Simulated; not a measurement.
# Ag started in the widest void in zincblende AlN, 65 atoms, charge +1

How high is the barrier for this jump? The start is relaxed, a band joins it to the far end, and PBEsol and HSE06 are the levels used.

Method: density functional theory, PAW datasets, plane waves.

**1. The starting cell**

65 atoms (32 Al, 32 N, 1 Ag); a = 8.755 Å, b = 8.755 Å, c = 8.755 Å, α = 90.00°, β = 90.00°, γ = 90.00°. All atoms were shaken off their sites by about 0.02 Å along each axis. Defect site 1: (0.375, 0.375, 0.375).

Plan of the steps: (2) PBEsol relaxation at the single k point (¼, ¼, ¼), on 1 × NVIDIA GB200 with 8 threads of Arm Neoverse-V2; (3) HSE06 single point at the single k point (¼, ¼, ¼), on 1 × NVIDIA GB200 with 8 threads of Arm Neoverse-V2; (4) PBEsol band at the single k point (¼, ¼, ¼), on 1 × NVIDIA GB200 with 8 threads of Arm Neoverse-V2; (5) HSE06 single point at the single k point (¼, ¼, ¼), on 1 × NVIDIA GB200 with 8 threads of Arm Neoverse-V2.

**2. Relaxing the atoms with PBEsol**

in.yaml

```yaml
crystal:
  lattice:
    - [8.755444, 0.000000, 0.000000]
    - [0.000000, 8.755444, 0.000000]
    - [0.000000, 0.000000, 8.755444]
  atoms:
    - { symbol: Al, position: [0.996914, 0.001015, 0.002557] }
    - { symbol: Al, position: [0.998881, 0.000304, 0.500744] }
    - { symbol: Al, position: [0.003978, 0.501386, 0.004535] }
    - { symbol: Al, position: [0.003243, 0.498558, 0.502553] }
    - { symbol: Al, position: [0.504540, 0.000447, 0.004696] }
    - { symbol: Al, position: [0.497008, 0.998008, 0.501985] }
    - { symbol: Al, position: [0.496480, 0.498397, 0.999386] }
    - { symbol: Al, position: [0.504618, 0.500238, 0.499380] }
    - { symbol: Al, position: [0.251151, 0.250228, 0.997988] }
    - { symbol: Al, position: [0.242798, 0.248546, 0.502228] }
    - { symbol: Al, position: [0.252971, 0.752786, 0.001939] }
    - { symbol: Al, position: [0.252410, 0.748666, 0.500810] }
    - { symbol: Al, position: [0.750553, 0.246023, 0.998049] }
    - { symbol: Al, position: [0.752959, 0.252289, 0.500268] }
    - { symbol: Al, position: [0.749273, 0.748078, 0.998406] }
    - { symbol: Al, position: [0.748005, 0.744460, 0.499579] }
    - { symbol: Al, position: [0.252987, 0.999540, 0.245583] }
    - { symbol: Al, position: [0.249732, 0.000496, 0.749861] }
    - { symbol: Al, position: [0.247231, 0.501019, 0.245772] }
    - { symbol: Al, position: [0.253063, 0.499835, 0.750799] }
    - { symbol: Al, position: [0.751187, 0.000297, 0.247406] }
    - { symbol: Al, position: [0.746133, 0.001416, 0.749694] }
    - { symbol: Al, position: [0.751906, 0.503283, 0.249393] }
    - { symbol: Al, position: [0.750861, 0.503172, 0.747445] }
    - { symbol: Al, position: [0.001103, 0.248805, 0.250282] }
    - { symbol: Al, position: [0.993242, 0.248999, 0.748700] }
    - { symbol: Al, position: [0.003960, 0.753196, 0.248215] }
    - { symbol: Al, position: [0.001294, 0.752111, 0.746817] }
    - { symbol: Al, position: [0.500514, 0.251133, 0.251344] }
    - { symbol: Al, position: [0.497063, 0.250128, 0.750350] }
    - { symbol: Al, position: [0.499611, 0.752212, 0.250857] }
    - { symbol: Al, position: [0.505441, 0.751659, 0.755051] }
    - { symbol: N, position: [0.128590, 0.122981, 0.128788] }
    - { symbol: N, position: [0.125031, 0.127825, 0.624482] }
    - { symbol: N, position: [0.124188, 0.622459, 0.127858] }
    - { symbol: N, position: [0.125211, 0.623453, 0.626385] }
    - { symbol: N, position: [0.623547, 0.123774, 0.123798] }
    - { symbol: N, position: [0.626417, 0.125230, 0.625158] }
    - { symbol: N, position: [0.631042, 0.624718, 0.123979] }
    - { symbol: N, position: [0.625665, 0.623923, 0.620977] }
    - { symbol: N, position: [0.376941, 0.372034, 0.124685] }
    - { symbol: N, position: [0.377465, 0.374196, 0.625989] }
    - { symbol: N, position: [0.376475, 0.870095, 0.125093] }
    - { symbol: N, position: [0.377175, 0.876931, 0.621190] }
    - { symbol: N, position: [0.876039, 0.372912, 0.127153] }
    - { symbol: N, position: [0.876680, 0.374196, 0.622644] }
    - { symbol: N, position: [0.876126, 0.875849, 0.125226] }
    - { symbol: N, position: [0.873558, 0.879351, 0.626274] }
    - { symbol: N, position: [0.376641, 0.124427, 0.375393] }
    - { symbol: N, position: [0.377113, 0.124930, 0.872326] }
    - { symbol: N, position: [0.375196, 0.625407, 0.377915] }
    - { symbol: N, position: [0.371779, 0.625150, 0.875159] }
    - { symbol: N, position: [0.877322, 0.125709, 0.375667] }
    - { symbol: N, position: [0.872460, 0.126647, 0.875926] }
    - { symbol: N, position: [0.877589, 0.622186, 0.378325] }
    - { symbol: N, position: [0.872516, 0.620061, 0.875139] }
    - { symbol: N, position: [0.125020, 0.376911, 0.373982] }
    - { symbol: N, position: [0.128671, 0.376316, 0.881344] }
    - { symbol: N, position: [0.123939, 0.877174, 0.376715] }
    - { symbol: N, position: [0.126475, 0.877927, 0.871942] }
    - { symbol: N, position: [0.629902, 0.378229, 0.371004] }
    - { symbol: N, position: [0.621046, 0.373061, 0.878431] }
    - { symbol: N, position: [0.623189, 0.873414, 0.374165] }
    - { symbol: N, position: [0.621571, 0.876326, 0.872313] }
    - { symbol: Ag, position: [0.378522, 0.375337, 0.375464] }
  symmetry: { detect: false }
kpoints:
  mp_grid: { grid: [1, 1, 1], shift: [0.25, 0.25, 0.25] }
hamiltonian:
  xc: pbesol
total_charge: 1
scf:
  occupations: { method: fermi_dirac, width: 0.01 }
relax:
  f_tol: 0.03
  max_steps: 80
  escape_saddle: false
  adjacent_minimum: "off"
output:
  forces: true
  eigenvalues: true
  populations: true
  charged_corrections: { epsilon: 8.5 }
```

Launch:

```console
$ dft run in.yaml --threads 8 --pin off --max-ram 118750MiB --runs-dir r --events-out ev --progress --plain --backend cuda --devices 0, --max-vram 170GiB
```

The log of this run was not kept. Its report gave:

```csv
item,value
plane waves,13205
k points,1
bands,202
electrons,274
SCF iterations of the last step,6
free energy (eV),-36511.5269
E at zero smearing (eV),-36511.5269
Fermi energy (eV),9.792
largest force (eV/Å),0.020 on atom 65
monopole term (eV),0.274
```

It took 3.2 s on 1 × NVIDIA GB200 with 8 threads of Arm Neoverse-V2, shared host; peak host memory 1.7 GiB.

The walk:

```csv
accepted step,energy change (eV),largest force component (eV/Å),SCF cycles
1,0.000,8.078,6
2,-5.602,2.335,6
3,-6.559,1.006,6
4,-6.704,0.117,6
5,-6.706,0.019,6
```

Largest shifts, less the median shift:

```csv
atom,shift (Å),dx,dy,dz
Al29,0.298,0.164,-0.169,-0.182
Al8,0.288,0.143,0.178,0.175
Al19,0.243,-0.135,0.153,-0.131
Al10,0.226,-0.102,-0.149,0.137
N40,0.210,0.106,0.119,0.137
N35,0.187,-0.077,0.122,-0.119
N34,0.173,-0.086,-0.113,0.098
N37,0.162,0.116,-0.076,-0.084
```

Neighbours of the placed atom Ag65, before and after:

```csv
atom,before (Å),after (Å),own shift (Å)
Al8,1.895,2.181,0.282
Al10,1.969,2.185,0.234
Al29,1.872,2.187,0.298
Al19,1.955,2.188,0.240
N42,2.193,2.274,0.091
N51,2.190,2.279,0.094
N61,2.201,2.280,0.076
N49,2.197,2.286,0.088
```

Top filled level 8.327 eV, lowest empty level 11.259 eV: 2.93 eV apart at the single k point (¼, ¼, ¼).

**3. Single point with HSE06**

in.yaml

```yaml
crystal:
  lattice:
    - [8.755444, 0.000000, 0.000000]
    - [0.000000, 8.755444, 0.000000]
    - [0.000000, 0.000000, 8.755444]
  atoms:
    - { symbol: Al, position: [0.999862, 0.999328, 0.999447] }
    - { symbol: Al, position: [0.996143, 0.995517, 0.499998] }
    - { symbol: Al, position: [0.996236, 0.499897, 0.995751] }
    - { symbol: Al, position: [0.997374, 0.501947, 0.502006] }
    - { symbol: Al, position: [0.500425, 0.995660, 0.995801] }
    - { symbol: Al, position: [0.502301, 0.997044, 0.501947] }
    - { symbol: Al, position: [0.502362, 0.501901, 0.997054] }
    - { symbol: Al, position: [0.520434, 0.519803, 0.519582] }
    - { symbol: Al, position: [0.248271, 0.247670, 0.996769] }
    - { symbol: Al, position: [0.230606, 0.230750, 0.518037] }
    - { symbol: Al, position: [0.250301, 0.753988, 0.995938] }
    - { symbol: Al, position: [0.248550, 0.752940, 0.502082] }
    - { symbol: Al, position: [0.754498, 0.249770, 0.995823] }
    - { symbol: Al, position: [0.753592, 0.247930, 0.502097] }
    - { symbol: Al, position: [0.750900, 0.750365, 0.999634] }
    - { symbol: Al, position: [0.754880, 0.754460, 0.500112] }
    - { symbol: Al, position: [0.248252, 0.996721, 0.247761] }
    - { symbol: Al, position: [0.250292, 0.995740, 0.754153] }
    - { symbol: Al, position: [0.231269, 0.517715, 0.230939] }
    - { symbol: Al, position: [0.248496, 0.502023, 0.753078] }
    - { symbol: Al, position: [0.754501, 0.995728, 0.249875] }
    - { symbol: Al, position: [0.750836, 0.999571, 0.750433] }
    - { symbol: Al, position: [0.753639, 0.502101, 0.247958] }
    - { symbol: Al, position: [0.754890, 0.500023, 0.754545] }
    - { symbol: Al, position: [0.997057, 0.247600, 0.247687] }
    - { symbol: Al, position: [0.996262, 0.249763, 0.754248] }
    - { symbol: Al, position: [0.996405, 0.754057, 0.249883] }
    - { symbol: Al, position: [0.000083, 0.750354, 0.750466] }
    - { symbol: Al, position: [0.518707, 0.231024, 0.230702] }
    - { symbol: Al, position: [0.502436, 0.247949, 0.753045] }
    - { symbol: Al, position: [0.502487, 0.752980, 0.248048] }
    - { symbol: Al, position: [0.500529, 0.754409, 0.754507] }
    - { symbol: N, position: [0.124892, 0.124367, 0.124445] }
    - { symbol: N, position: [0.114608, 0.114112, 0.635899] }
    - { symbol: N, position: [0.114850, 0.635546, 0.114452] }
    - { symbol: N, position: [0.125058, 0.625625, 0.625707] }
    - { symbol: N, position: [0.636191, 0.114221, 0.114338] }
    - { symbol: N, position: [0.626148, 0.124589, 0.625683] }
    - { symbol: N, position: [0.626169, 0.625657, 0.124617] }
    - { symbol: N, position: [0.637186, 0.636660, 0.636760] }
    - { symbol: N, position: [0.375359, 0.374700, 0.114596] }
    - { symbol: N, position: [0.376079, 0.375635, 0.636133] }
    - { symbol: N, position: [0.375610, 0.874955, 0.122871] }
    - { symbol: N, position: [0.375654, 0.875229, 0.627495] }
    - { symbol: N, position: [0.875508, 0.375084, 0.122775] }
    - { symbol: N, position: [0.875765, 0.375120, 0.627595] }
    - { symbol: N, position: [0.875608, 0.875030, 0.123589] }
    - { symbol: N, position: [0.875698, 0.875182, 0.626994] }
    - { symbol: N, position: [0.375244, 0.114436, 0.374767] }
    - { symbol: N, position: [0.375632, 0.122724, 0.875097] }
    - { symbol: N, position: [0.376199, 0.635852, 0.375722] }
    - { symbol: N, position: [0.375642, 0.627425, 0.875336] }
    - { symbol: N, position: [0.875527, 0.122657, 0.375202] }
    - { symbol: N, position: [0.875542, 0.123446, 0.875194] }
    - { symbol: N, position: [0.875760, 0.627523, 0.375238] }
    - { symbol: N, position: [0.875750, 0.626825, 0.875327] }
    - { symbol: N, position: [0.114651, 0.374688, 0.374841] }
    - { symbol: N, position: [0.123363, 0.375093, 0.875137] }
    - { symbol: N, position: [0.123379, 0.874995, 0.375220] }
    - { symbol: N, position: [0.123999, 0.875001, 0.875193] }
    - { symbol: N, position: [0.636768, 0.375667, 0.375624] }
    - { symbol: N, position: [0.627858, 0.375124, 0.875324] }
    - { symbol: N, position: [0.627857, 0.875229, 0.375243] }
    - { symbol: N, position: [0.627364, 0.875219, 0.875302] }
    - { symbol: Ag, position: [0.376416, 0.375526, 0.376439] }
  symmetry: { detect: false }
kpoints:
  mp_grid: { grid: [1, 1, 1], shift: [0.25, 0.25, 0.25] }
hamiltonian:
  xc: hse06
total_charge: 1
scf:
  occupations: { method: fermi_dirac, width: 0.01 }
output:
  forces: true
  eigenvalues: true
  populations: true
  charged_corrections: { epsilon: 8.5 }
  eigenstates: { kpoints: [[0.25, 0.25, 0.25]], e_range: [-6.0, 6.0], localisation: true }
```

Launch:

```console
$ dft run in.yaml --threads 8 --pin off --max-ram 118750MiB --runs-dir r --events-out ev --progress --plain --backend cuda --devices 0, --max-vram 170GiB
```

Only the run's report was kept, not its log:

```csv
item,value
plane waves,13205
k points,1
bands,202
electrons,274
SCF iterations,16
outer exchange loops,2
free energy (eV),-37182.3896
E at zero smearing (eV),-37182.3896
Fermi energy (eV),9.655
largest force (eV/Å),0.212 on atom 40
monopole term (eV),0.274
```

It took 8.4 s on 1 × NVIDIA GB200 with 8 threads of Arm Neoverse-V2, shared host; peak host memory 2.5 GiB.

At the single k point (¼, ¼, ¼) the filled levels end at 7.511 eV and the empty ones begin at 11.803 eV, a spacing of 4.29 eV.

Frontier states and how far they spread:

```csv
level (eV),spin,filling,atoms sharing it,main element,its share,largest atom
-0.01,both,2.00,7.8,N,0.63,Ag65 (0.25)
0.00,both,2.00,7.7,N,0.63,Ag65 (0.25)
4.29,both,0.00,55.5,Al,0.64,–
4.30,both,0.00,55.6,Al,0.64,–
4.41,both,0.00,59.2,Al,0.61,–
```

On these atoms HSE06 leaves forces up to 0.21 eV/Å (on N40), as they were relaxed at another level of theory (and may have been on other k points).

(Part 1 of 2 ends here.)
